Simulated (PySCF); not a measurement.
# C6H10Cl2: runs on many settings, part 3 of 3

PySCF 2.14.0. Atoms count from 0. Earlier steps stand in the parts before.

## 5. Indirect couplings: PBE0/6-311G**

Job settings and geometry (Å):

```
{"job": {"kind": "j", "xc": "PBE0", "basis": "6-311G**", "scf": {"guess": "vsap"}}, "charge": 0, "multiplicity": 1}
Cl     2.422343     1.628263     1.584670
C      1.911108     0.782110     0.103285
Cl     3.272497    -0.197013    -0.491778
C      0.698536    -0.086086     0.372443
C      0.211667    -0.819858    -0.882756
C     -1.247428    -1.116686    -0.558258
C     -1.734287     0.182892     0.083063
C     -0.516843     0.743299     0.838352
H      1.714790     1.547254    -0.651361
H      0.962368    -0.820633     1.138083
H      0.273930    -0.155417    -1.746223
H      0.794218    -1.714472    -1.091300
H     -1.306742    -1.937442     0.157452
H     -1.824043    -1.387222    -1.440726
H     -2.047342     0.879953    -0.694583
H     -2.581901     0.018252     0.745627
H     -0.369499     1.797714     0.605985
H     -0.642132     0.661410     1.916367
```

Level: PBE0/6-311G** indirect spin-spin coupling, non-relativistic, gas phase.

What it wrote:

```text
final grid: 144464 points
cycle   1  E = -1136.2808024002  dE =  1.506e+01  |g| = 6.941e+00  |ddm| = 3.115e+01
cycle   2  E = -1080.4062000506  dE =  5.587e+01  |g| = 1.389e+01  |ddm| = 3.354e+01
cycle   3  E = -1150.3041488271  dE = -6.990e+01  |g| = 4.057e+00  |ddm| = 1.750e+01
cycle   4  E = -1153.4944134877  dE = -3.190e+00  |g| = 1.999e+00  |ddm| = 6.201e+00
cycle   5  E = -1154.3718486658  dE = -8.774e-01  |g| = 8.790e-01  |ddm| = 2.491e+00
cycle   6  E = -1154.5421001230  dE = -1.703e-01  |g| = 2.668e-01  |ddm| = 1.113e+00
cycle   7  E = -1154.5573508071  dE = -1.525e-02  |g| = 4.565e-02  |ddm| = 3.028e-01
cycle   8  E = -1154.5577571174  dE = -4.063e-04  |g| = 1.763e-02  |ddm| = 6.400e-02
cycle   9  E = -1154.5578272925  dE = -7.018e-05  |g| = 5.444e-03  |ddm| = 1.874e-02
cycle  10  E = -1154.5578343727  dE = -7.080e-06  |g| = 9.829e-04  |ddm| = 5.454e-03
cycle  11  E = -1154.5578345939  dE = -2.213e-07  |g| = 3.167e-04  |ddm| = 1.766e-03
cycle  12  E = -1154.5578346194  dE = -2.546e-08  |g| = 5.831e-05  |ddm| = 4.346e-04
cycle  13  E = -1154.5578346203  dE = -8.590e-10  |g| = 1.530e-05  |ddm| = 9.838e-05
converged SCF energy = -1154.5578346203

Indirect spin-spin couplings (Hz)
  i      j    bonds     total        FC       PSO       DSO        SD
  1 C    3 C    1     37.395    38.577    -1.546     0.365         -
  1 C    4 C    2      1.120     1.167    -0.139     0.092         -
  1 C    5 C    3      5.520     5.493     0.052    -0.026         -
  1 C    6 C    3      3.594     3.568     0.038    -0.012         -
  1 C    7 C    2      1.781     1.807    -0.117     0.091         -
  1 C    8 H    1    167.816   166.825    -0.452     1.444         -
  1 C    9 H    2     -8.069    -8.147    -0.203     0.281         -
  1 C   10 H    3      6.824     6.643    -0.231     0.412         -
  1 C   11 H    3      0.099     0.005     0.007     0.087         -
  1 C   12 H    4     -0.317    -0.370     0.218    -0.165         -
  1 C   13 H    4      0.814     0.780     0.239    -0.206         -
  1 C   14 H    4     -0.196    -0.249     0.070    -0.016         -
  1 C   16 H    3      8.979     8.742    -0.254     0.491         -
  1 C   17 H    3      1.987     1.914     0.096    -0.023         -
  3 C    4 C    1     30.816    31.153    -0.640     0.303         -
  3 C    5 C    2      3.462     3.577    -0.193     0.078         -
  3 C    6 C    2      1.697     1.809    -0.174     0.063         -
  3 C    7 C    1     31.401    31.405    -0.305     0.301         -
  3 C    8 H    2     -0.300    -0.366    -0.111     0.177         -
  3 C    9 H    1    127.347   125.568     0.370     1.409         -
  3 C   10 H    2     -4.299    -4.367    -0.073     0.140         -
  3 C   11 H    2     -2.485    -2.521    -0.051     0.088         -
  3 C   12 H    3      1.043     1.000    -0.109     0.152         -
  3 C   13 H    3      8.892     8.914     0.328    -0.351         -
  3 C   14 H    3      0.277     0.308     0.099    -0.130         -
  3 C   15 H    3      4.154     4.185     0.223    -0.254         -
  3 C   16 H    2     -3.730    -3.881     0.017     0.134         -
  3 C   17 H    2     -3.559    -3.597    -0.079     0.116         -
  4 C    5 C    1     30.329    30.543    -0.456     0.243         -
  4 C    6 C    2      0.970     1.160    -0.240     0.051         -
  4 C    7 C    2      2.115     2.230    -0.171     0.056         -
  4 C    8 H    3      2.009     1.918    -0.110     0.200         -
  4 C    9 H    2     -3.301    -3.312    -0.092     0.103         -
  4 C   10 H    1    117.622   115.707     0.794     1.121         -
  4 C   11 H    1    125.977   124.233     0.689     1.055         -
  4 C   12 H    2     -3.948    -3.917     0.001    -0.032         -
  4 C   13 H    2     -2.137    -2.117     0.073    -0.093         -
  4 C   14 H    3      0.282     0.320    -0.024    -0.014         -
  4 C   15 H    3      7.246     7.320     0.331    -0.406         -
  4 C   16 H    3      0.243     0.274     0.102    -0.132         -
  4 C   17 H    3      3.336     3.382     0.276    -0.322         -
  5 C    6 C    1     29.689    29.705    -0.244     0.228         -
  5 C    7 C    2      0.289     0.449    -0.201     0.042         -
  5 C    8 H    4     -0.176    -0.193     0.136    -0.119         -
  5 C    9 H    3      0.304     0.302    -0.057     0.059         -
  5 C   10 H    2     -4.249    -4.230     0.009    -0.029         -
  5 C   11 H    2     -2.152    -2.134     0.074    -0.092         -
  5 C   12 H    1    119.811   117.972     0.871     0.968         -
  5 C   13 H    1    122.002   120.237     0.852     0.914         -
  5 C   14 H    2     -4.111    -4.074     0.037    -0.074         -
  5 C   15 H    2     -3.013    -2.993     0.102    -0.122         -
  5 C   16 H    3      3.755     3.819     0.256    -0.320         -
  5 C   17 H    3      0.823     0.889     0.135    -0.200         -
  6 C    7 C    1     31.562    31.298     0.024     0.240         -
  6 C    9 H    3      0.103     0.117     0.119    -0.134         -
  6 C   10 H    3      0.972     0.996    -0.086     0.062         -
  6 C   11 H    3      9.180     9.253     0.342    -0.415         -
  6 C   12 H    2     -3.871    -3.826     0.036    -0.081         -
  6 C   13 H    2     -2.367    -2.337     0.106    -0.136         -
  6 C   14 H    1    119.889   118.045     0.898     0.946         -
  6 C   15 H    1    121.529   119.748     0.875     0.906         -
  6 C   16 H    2     -3.865    -3.883     0.050    -0.032         -
  6 C   17 H    2     -2.776    -2.777     0.071    -0.070         -
  7 C    8 H    3      2.029     1.945    -0.123     0.207         -
  7 C    9 H    2     -3.383    -3.407    -0.070     0.094         -
  7 C   10 H    3      0.646     0.648    -0.022     0.020         -
  7 C   11 H    3      6.913     6.966     0.322    -0.375         -
  7 C   12 H    3      0.366     0.390     0.011    -0.036         -
  7 C   13 H    3      7.330     7.406     0.322    -0.398         -
  7 C   14 H    2     -3.967    -3.951     0.022    -0.037         -
  7 C   15 H    2     -2.087    -2.101     0.095    -0.081         -
  7 C   16 H    1    118.883   117.004     0.790     1.090         -
  7 C   17 H    1    124.506   122.716     0.760     1.030         -
  8 H    9 H    3      8.847     9.021     2.091    -2.265         -
  8 H   10 H    4      0.510    -0.235    -1.593     2.339         -
  8 H   14 H    5      0.233    -0.007    -0.297     0.537         -
  8 H   16 H    4      0.557    -0.216    -1.566     2.338         -
  8 H   17 H    4     -0.188    -0.171     1.017    -1.034         -
  9 H   10 H    3      9.735     9.933     2.041    -2.238         -
  9 H   11 H    3      5.887     5.518    -0.392     0.762         -
  9 H   13 H    4     -0.571    -0.419     1.379    -1.531         -
  9 H   14 H    4     -0.600    -0.422     1.579    -1.757         -
  9 H   15 H    4     -0.249    -0.203     0.685    -0.731         -
  9 H   16 H    3      6.796     6.917     1.763    -1.883         -
  9 H   17 H    3      9.870     9.443    -0.755     1.182         -
 10 H   11 H    2    -11.553   -11.733     1.813    -1.633         -
 10 H   12 H    3     10.927    11.284     2.181    -2.537         -
 10 H   13 H    3      5.290     5.213    -0.053     0.130         -
 10 H   15 H    4     -0.572    -0.344     1.486    -1.713         -
 10 H   17 H    4     -0.601    -0.406     1.582    -1.777         -
 11 H   12 H    3      5.024     4.918    -0.039     0.146         -
 11 H   13 H    3      0.664     0.742     0.679    -0.757         -
 11 H   14 H    4     -0.666    -0.458     1.437    -1.646         -
 11 H   15 H    4      1.028     1.224     1.534    -1.730         -
 11 H   16 H    4     -0.712    -0.525     1.544    -1.732         -
 11 H   17 H    4      0.303     0.459     1.350    -1.505         -
 12 H   13 H    2    -11.917   -11.844     2.057    -2.130         -
 12 H   14 H    3     10.398    10.803     2.168    -2.572         -
 12 H   15 H    3      6.954     6.914    -0.154     0.194         -
 12 H   16 H    4     -0.720    -0.501     1.574    -1.793         -
 12 H   17 H    4     -0.229    -0.238     0.033    -0.023         -
 13 H   14 H    3      6.486     6.434    -0.152     0.204         -
 13 H   15 H    3      0.375     0.575     0.920    -1.120         -
 13 H   16 H    4      0.312     0.487     1.288    -1.463         -
 13 H   17 H    4     -0.815    -0.580     1.553    -1.788         -
 14 H   15 H    2    -12.514   -12.443     2.038    -2.109         -
 14 H   16 H    3     11.198    10.964    -0.631     0.865         -
 14 H   17 H    3      6.622     6.915     1.804    -2.097         -
 15 H   16 H    3      1.974     2.170     1.286    -1.482         -
 15 H   17 H    3      8.946     8.790    -0.405     0.561         -
 16 H   17 H    2    -13.435   -13.625     1.769    -1.580         -
```

Run time: 46 s. Hardware: 1 thread of AMD EPYC 9R14, shared host; peak memory 1 GiB.

The basis is not made for couplings: without tight functions at the nuclei these values are rough.

This run: J(C1,H8) 167.8 Hz, J(C3,H9) 127.3 Hz, J(C4,H11) 125.2 Hz (means over like pairs).

## 6. NMR shieldings: BHandHLYP/pcSseg-1 in tetrahydrofuran

Settings changed since step 5:

```diff
@@ -1,2 +1,2 @@
-{"job": {"kind": "j", "xc": "PBE0", "basis": "6-311G**", "scf": {"guess": "vsap"}}, "charge": 0, "multiplicity": 1}
+{"job": {"kind": "nmr", "xc": "BHandHLYP", "basis": "pcSseg-1", "solvent": "tetrahydrofuran", "pop": false, "scf": {"level_shift": 0.1}, "grid": 4}, "charge": 0, "multiplicity": 1}
 Cl     2.422343     1.628263     1.584670
```

With the program's defaults for keys left out, this is: GIAO BHandHLYP/pcSseg-1 NMR shielding, non-relativistic, IEF-PCM tetrahydrofuran.

What it wrote:

```text
final grid: 386112 points
cycle   1  E = -1154.7516842313  dE =  1.271e+00  |g| = 5.420e-01  |ddm| = 3.722e+00
cycle   2  E = -1154.7817454160  dE = -3.006e-02  |g| = 5.009e-01  |ddm| = 8.970e-01
cycle   3  E = -1154.8374511109  dE = -5.571e-02  |g| = 4.604e-02  |ddm| = 3.705e-01
cycle   4  E = -1154.8381464607  dE = -6.953e-04  |g| = 9.194e-03  |ddm| = 8.205e-02
cycle   5  E = -1154.8381778327  dE = -3.137e-05  |g| = 3.471e-03  |ddm| = 2.109e-02
cycle   6  E = -1154.8381820875  dE = -4.255e-06  |g| = 8.096e-04  |ddm| = 6.155e-03
cycle   7  E = -1154.8381825007  dE = -4.133e-07  |g| = 3.576e-04  |ddm| = 2.528e-03
cycle   8  E = -1154.8381825621  dE = -6.134e-08  |g| = 9.945e-05  |ddm| = 9.113e-04
cycle   9  E = -1154.8381825686  dE = -6.480e-09  |g| = 2.571e-05  |ddm| = 3.380e-04
cycle  10  E = -1154.8381825690  dE = -4.370e-10  |g| = 7.939e-06  |ddm| = 8.352e-05
level shift removed, Fock matrix diagonalised once more
converged SCF energy = -1154.8381825690

GIAO shielding tensors (ppm)
atom      isotropic    diamagn.    paramagn.     s11        s22        s33       span
  0 Cl     703.120    1145.521    -442.402    435.728    639.820   1033.811    598.083
  1 C       96.007     241.526    -145.519     58.593    110.830    118.597     60.005
  2 Cl     704.134    1145.533    -441.399    443.002    640.691   1028.709    585.707
  3 C      130.459     247.221    -116.762     97.189    133.975    160.212     63.023
  4 C      150.252     245.714     -95.463    125.787    157.480    167.488     41.701
  5 C      156.647     246.702     -90.054    131.311    166.484    172.147     40.836
  6 C      159.179     246.197     -87.018    131.108    171.332    175.099     43.991
  7 C      155.681     245.677     -89.995    125.019    163.353    178.671     53.651
  8 H       26.352      27.626      -1.274     24.189     25.903     28.964      4.774
  9 H       29.426      30.923      -1.497     27.050     28.938     32.291      5.240
 10 H       30.808      30.764       0.044     25.796     30.887     35.742      9.947
 11 H       29.896      29.811       0.084     23.993     30.157     35.537     11.543
 12 H       30.358      30.270       0.087     25.937     27.889     37.246     11.309
 13 H       30.144      29.139       1.005     25.183     27.131     38.117     12.934
 14 H       30.241      29.941       0.300     25.235     28.169     37.318     12.083
 15 H       30.094      29.025       1.069     24.935     27.508     37.839     12.904
 16 H       30.550      30.287       0.263     24.498     31.837     35.314     10.817
 17 H       29.894      29.960      -0.065     24.035     29.602     36.046     12.011
```

Wall time 52 s (1 thread of AMD EPYC 9R14, shared host); peak memory 1.2 GiB.

In short: δ C1 91.3, C3 56.9, C4 34.4, C5 29.4, H8 5.53, H9 2.45 ppm (means over like atoms).

## 7. Run by run: spin-spin couplings

Couplings (Hz), each a mean over the pairs like the one named, with basis size and wall time:

```csv
run,C1–H8,C3–H9,C4–H11,C5–H13,C5–H12,C4–H10,C4–C5,functions,time
KT3/STO-3G in benzene,127.6,108.5,106.5,104.7,104.5,102.9,21.7,58,5.1 s
PBE0/6-311G**,167.8,127.3,125.2,120.9,120.7,118.3,30.9,220,46 s
```

## 8. Run by run: NMR shifts

Shifts (ppm) of some atoms, chosen among heavy atoms and hydrogens apart, means over like atoms, with basis size and wall time:

```csv
run,C1,C3,C4,C5,H8,H9,H11,functions,time
PBE0/pcSseg-1,92.4,57.5,35.1,29.8,5.37,2.50,2.10,200,20 s
BHandHLYP/pcSseg-1 in tetrahydrofuran,91.3,56.9,34.4,29.4,5.53,2.45,1.98,200,52 s
```

## 9. Results

The summary covers parts 1 to 3.

| quantity | value |
| --- | --- |
| ¹³C shifts against TMS (PBE0/pcSseg-1, means over atoms taken as alike) | 92.4, 57.5, 35.1, 29.8 ppm |
| ¹H shifts against TMS (PBE0/pcSseg-1, means over atoms taken as alike) | 5.37, 2.50, 2.10, 1.71, 1.69, 1.17 ppm |
| ³⁵Cl shifts against HCl (PBE0/pcSseg-1, means over atoms taken as alike) | 280 ppm |
| largest coupling of the table (KT3/STO-3G) | ¹J(C,H) C1–H8, 127.6 Hz |
| range of J(C1,H8), mean over like pairs | 127.6 to 167.8 Hz |
| range of the shift of C1 | 91.3 to 92.4 ppm |
| property runs in this session | 5, of which 0 failed and 2 gave unsound results |

Single values in the summary come from the first run of each kind that ended normally (KT3/STO-3G; PBE0/pcSseg-1), which need not be the best level. A minimal basis gives no usable values, so read them as a test of settings alone. C1 stands next to heavy halogen, whose spin-orbit shielding this run leaves out, so the computed shift lies too far downfield, most of all for carbon beside Br or I. H8 (hydrogen on an sp3 CH bonded to 2 Cl) lies farthest downfield among hydrogen, at 5.37 ppm; its carbon carries Cl, which withdraws density. At PBE0/pcSseg-1: The largest span, 609 ppm, is at Cl0, Cl2, where the paramagnetic term is -475 ppm. Of the pairs tabulated at KT3/STO-3G, C1–H8 couples most strongly (127.6 Hz; Fermi contact 126.9 Hz). Couplings across rotatable bonds belong to this one conformer; where others are populated, the observed values are averages. The coupling C1–H8, as a mean over pairs of its kind, runs from 127.6 Hz (KT3/STO-3G in benzene) to 167.8 Hz (PBE0/6-311G**). Among the atoms with a shift in every run: In ppm, C1 moves most: its shift spreads over 1.1 ppm, from 91.3 (BHandHLYP/pcSseg-1 in tetrahydrofuran) to 92.4 (PBE0/pcSseg-1). Couplings from bases without tight functions are rough.
